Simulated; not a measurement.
**C3H7FSi: ladder of methods at one geometry from a Python script**

How do the methods compare on C3H7FSi, in result and in cost? Wanted for C3H7FSi: a ladder of methods at one geometry. SMILES: F[SiH2]C1CC1.

All numbers are computed with an electronic-structure code through its Python package. The levels of theory stand in the script.

### Step 1. The structure

Bond lengths: F1–Si2 1.603 Å, Si2–C3 1.875 Å, C3–C4 1.507 Å, C3–C5 1.507 Å, C4–C5 1.504 Å, Si2–H6 1.485 Å, Si2–H7 1.484 Å, C3–H8 1.083 Å, C4–H9 1.086 Å, C4–H10 1.085 Å, C5–H11 1.085 Å, C5–H12 1.085 Å. Angles (14 of 24 angles, heavy atoms first): F1–Si2–C3 108.0°, Si2–C3–C4 119.7°, Si2–C3–C5 119.5°, C4–C3–C5 59.9°, C3–C4–C5 60.1°, C3–C5–C4 60.0°, F1–Si2–H6 109.1°, F1–Si2–H7 109.1°, C3–Si2–H6 110.7°, C3–Si2–H7 110.4°, Si2–C3–H8 112.9°, C4–C3–H8 117.7°, C5–C3–H8 117.4°, C3–C4–H9 117.9°.

No structure file is read: the coordinates are typed or built in the script.

### Step 2. The code

Input file c3h7fsi_methods.py:

```python
# -*- coding: utf-8 -*-
from pathlib import Path

import dft as az
from ase import Atoms
import numpy as np

atoms = Atoms(["F", "Si", "C", "C", "C", "H", "H", "H", "H", "H", "H", "H"], positions=[
    [2.6824, -0.7149, -0.1237],
    [1.6058, 0.4055, 0.2716],
    [-0.0678, -0.4263, 0.4196],
    [-1.3237, 0.3779, 0.2061],
    [-0.902, -0.6417, -0.8164],
    [1.5823, 1.4503, -0.7837],
    [1.995, 1.0183, 1.5658],
    [-0.0884, -1.2015, 1.1759],
    [-2.1859, 0.1462, 0.8236],
    [-1.2639, 1.4243, -0.075],
    [-1.478, -1.5592, -0.8849],
    [-0.5558, -0.2788, -1.7788],
])
molecule = az.Crystal.molecule_from_ase(atoms)

setup = molecule.calculation().basis(gaussian="def2-SVP")

print("functional    E (Ha)        dipole (D)   HOMO (eV)  LUMO (eV)")
for name in ["pbe0", "b3lyp", "r2scan", "lda", "hf"]:
    r = setup.functional(name).forces().orbitals().run(threads=1, runs_dir="runs").report
    lines = Path(r["orbitals_path"]).read_text().splitlines()
    field_of = lambda key: [line.split("=")[1].strip() for line in lines if line.startswith(key)]
    orbitals = [(27.211386 * float(e), s, float(n)) for e, s, n in zip(field_of("Ene="), field_of("Spin="), field_of("Occup="))]
    homo = max(e for e, _, n in orbitals if n > 0.5)
    lumo = min(e for e, _, n in orbitals if n < 0.5)
    dipole = 4.803205 * np.linalg.norm(r["charge_distribution"]["dipole_moment_e_ang"])
    print(f"{name:10s} {r['free_energy_ev'] / 27.211386246:14.6f} {dipole:9.3f} {homo:11.3f} {lumo:10.3f}")
```

### Step 3. Running it

Command:

```bash
$ python c3h7fsi_methods.py
```

The log of the run:

```text
functional    E (Ha)        dipole (D)   HOMO (eV)  LUMO (eV)
pbe0          -507.275959     1.735      -8.268      0.912
b3lyp         -507.656693     1.677      -7.998      0.715
r2scan        -507.491230     1.692      -7.226      0.384
lda           -504.709951     1.692      -7.036     -0.268
hf            -505.824238     1.910     -11.337      4.383
```

Run time: 19 s. Hardware: 1 thread of Arm Neoverse V2, shared host; peak memory 0.3 GiB.

### Step 4. Run by run

The 5 runs, in the order started:

| run | functional | energy (eV) | SCF cycles | CPU time (s) |
| --- | --- | --- | --- | --- |
| 1 | pbe0 | -13803.6820 | 18 | 4.3 |
| 2 | b3lyp | -13814.0424 | 17 | 4.2 |
| 3 | r2scan | -13809.5399 | 18 | 6.2 |
| 4 | lda | -13733.8574 | 17 | 1.8 |
| 5 | hf | -13764.1787 | 12 | 1.8 |

Totals hang on method, basis and potentials, so only like runs compare.

The fields below are those of run 1.

### Step 5. Pictures from the orbitals

Orbitals, density, ELF and potential are computed afterwards from the orbital file.

Frontier orbitals at PBE0/def2-SVP, with the share of their density that lies nearest to each atom:

| orbital | energy (eV) | lies on |
| --- | --- | --- |
| HOMO-1 | -8.83 | C3 35 %; C4, C5 about 14 % each; H6, H7 about 7 % each |
| HOMO | -8.27 | C3, C5 about 22 % each; C4 17 %; Si2 9 % |
| LUMO | 0.91 | Si2 22 %; F1 18 %; H6, H7 about 17 % each |

ELF in a plane through or near 5 of the atoms.

Values, 10 rows by 14 columns:
```
0.00 0.00 0.00 0.00 0.00 0.00 0.00 0.00 0.00 0.00 0.00 0.00 0.00 0.00
0.00 0.00 0.00 0.08 0.08 0.00 0.00 0.00 0.00 0.01 0.01 0.00 0.00 0.00
0.00 0.00 0.48 0.97 0.98 0.11 0.01 0.04 0.08 0.44 0.72 0.12 0.00 0.00
0.00 0.06 0.94 1.00 1.00 0.34 0.14 0.48 0.60 0.98 0.99 0.73 0.00 0.00
0.00 0.03 0.65 0.97 0.82 0.32 0.79 0.82 0.62 0.87 0.86 0.20 0.00 0.00
0.00 0.00 0.03 0.26 0.16 0.12 0.87 0.13 0.58 0.39 0.09 0.01 0.00 0.00
0.00 0.00 0.41 0.84 0.77 0.21 0.54 0.80 0.68 0.96 0.96 0.31 0.00 0.00
0.00 0.00 0.31 0.81 0.85 0.16 0.03 0.20 0.42 0.97 0.99 0.58 0.00 0.00
0.00 0.00 0.01 0.10 0.15 0.01 0.00 0.01 0.02 0.19 0.22 0.00 0.00 0.00
0.00 0.00 0.00 0.00 0.00 0.00 0.00 0.00 0.00 0.00 0.00 0.00 0.00 0.00
```
The map spans 10.0 Å across and 7.8 Å up, centred on the molecule. Atoms in the plane (x, y in Å): F1 (-2.4, -1.3), C3 (0.1, 0.0), H7 (-2.4, 1.2), H9 (1.9, 1.2), H11 (1.9, -1.3).

log10 of the density (e/Å³) in the same plane.

Values, 10 rows by 14 columns:
```
-4.0 -4.0 -4.0 -4.0 -4.0 -4.0 -4.0 -4.0 -4.0 -4.0 -4.0 -4.0 -4.0 -4.0
-4.0 -4.0 -3.3 -2.8 -2.7 -3.1 -3.5 -3.2 -2.9 -2.8 -3.1 -3.7 -4.0 -4.0
-4.0 -3.3 -2.4 -1.6 -1.5 -2.1 -2.4 -2.0 -1.7 -1.4 -1.7 -2.6 -3.8 -4.0
-4.0 -2.8 -1.6 -0.4 -0.1 -1.0 -1.3 -0.8 -0.3  0.1 -0.5 -1.8 -3.2 -4.0
-4.0 -2.8 -1.6 -0.5 -0.1 -0.4 -0.3  0.0  0.1  0.0 -0.7 -1.9 -3.2 -4.0
-4.0 -3.0 -1.7 -0.7 -0.1 -0.2  0.1  0.4  0.0 -0.4 -1.2 -2.2 -3.5 -4.0
-4.0 -2.8 -1.1  0.5  0.6 -0.7 -0.6 -0.3  0.0  0.1 -0.6 -1.9 -3.3 -4.0
-4.0 -3.1 -1.3  0.1  0.2 -1.3 -1.9 -1.4 -0.9 -0.5 -1.0 -2.2 -3.5 -4.0
-4.0 -4.0 -2.8 -1.9 -1.7 -2.7 -3.3 -2.7 -2.4 -2.2 -2.4 -3.2 -4.0 -4.0
-4.0 -4.0 -4.0 -4.0 -4.0 -4.0 -4.0 -4.0 -3.7 -3.6 -3.7 -4.0 -4.0 -4.0
```
The map spans 10.0 Å across and 7.8 Å up, centred on the molecule. Atoms in the plane (x, y in Å): F1 (-2.4, -1.3), C3 (0.1, 0.0), H7 (-2.4, 1.2), H9 (1.9, 1.2), H11 (1.9, -1.3).

On the surface of density 0.002 e/bohr³ the electrostatic potential runs from -1.11 V near F1 to 1.08 V near H7.

### Step 6. What came out

| quantity | value |
| --- | --- |
| runs compared | 5 |
| HOMO-LUMO gap of the mean field (PBE0/def2-SVP) | 9.18 eV |

What this shows: All 5 runs converged, in 12 to 18 cycles. What to keep in mind:
- The geometry is a force-field or estimated start, not a minimum of this method, and the basis set is short of its limit. A lower total doesn't mark the better method: functionals have no common bound, and MP2 and coupled cluster aren't variational.
- b3lyp holds the VWN-RPA fit, as in Gaussian; the form of ORCA and Turbomole is b3lyp5.
- Levels such as HOMO and LUMO are orbital energies: with these approximate functionals they aren't the ionisation energy and electron affinity, and their gap isn't the fundamental gap.
